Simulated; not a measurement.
C₂H₅BOSe, SMILES CBOC=[Se]: vertical spin-state energies, run with an electronic-structure code, Python API.

`spin_c2h5bose.py`:
```python
"""Gap between spin states of C2H5BOSe at one geometry."""

import warnings

import dft as az
from ase import Atoms


def main() -> None:
    warnings.simplefilter("ignore", az.DeckWarning)

    atoms = Atoms(["C", "B", "O", "C", "Se", "H", "H", "H", "H", "H"], positions=[
        [-1.1272, -0.3279, 0.25],
        [0.1553, -0.2095, 1.1013],
        [1.4304, 0.175, 0.4815],
        [1.652, 0.4906, -0.8594],
        [-0.2862, 0.3762, -2.1304],
        [-1.3897, 0.7272, -0.2064],
        [-1.0256, -1.029, -0.5679],
        [-1.9845, -0.5667, 0.8816],
        [0.1172, -0.4412, 2.2976],
        [2.5415, 0.7541, -1.245],
    ])
    system = az.Crystal.molecule_from_ase(atoms)

    calc = (
        system.calculation()
        .basis(gaussian="def2-SVPD")
        .functional("hf")
    )
    found = {}
    for unpaired in [0, 2]:
        data = calc.spin("collinear", total=unpaired).run().report
        s = unpaired / 2
        found[unpaired] = data["free_energy_ev"]
        print(f"2S+1 = {unpaired + 1}: E = {found[unpaired]:.5f} eV, <S^2> = {abs(data['mean_field']['state']['spin_squared']):.3f} (pure state {s * (s + 1):.2f})")
    lowest = min(found, key=found.get)
    for unpaired, e in found.items():
        print(f"multiplicity {unpaired + 1}: {(e - found[lowest]):.3f} eV above the lowest")


if __name__ == "__main__":
    main()
```

Which spin state is lowest at this geometry, and how far above lie the others?

In order: multiplicity 1 (+0.00 eV) and multiplicity 3 (+0.18 eV), all at the one geometry.

The output:

`python spin_c2h5bose.py` gives:
```text
2S+1 = 1: E = -70137.47522 eV, <S^2> = 1.285 (pure state 0.00)
2S+1 = 3: E = -70137.29969 eV, <S^2> = 2.171 (pure state 2.00)
multiplicity 1: 0.000 eV above the lowest
multiplicity 3: 0.176 eV above the lowest
```

Caveats:
- Total energies depend on the basis set; only differences at equal settings carry meaning.
- The geometry is a force-field or estimated start, not a minimum of this method, and the basis set is short of its limit. All parts are taken at fixed geometry, without zero-point energy.
- The expectation value of S² is noticeably off S(S+1) in at least one run, so that state is spin-contaminated.
- Hartree-Fock leaves correlation out, so it favours high-spin states too much.
- Timing: 98 s on 1 thread of Intel(R) Xeon(R) Processor @ 2.30GHz (shared host), peak memory 0.93 GiB.
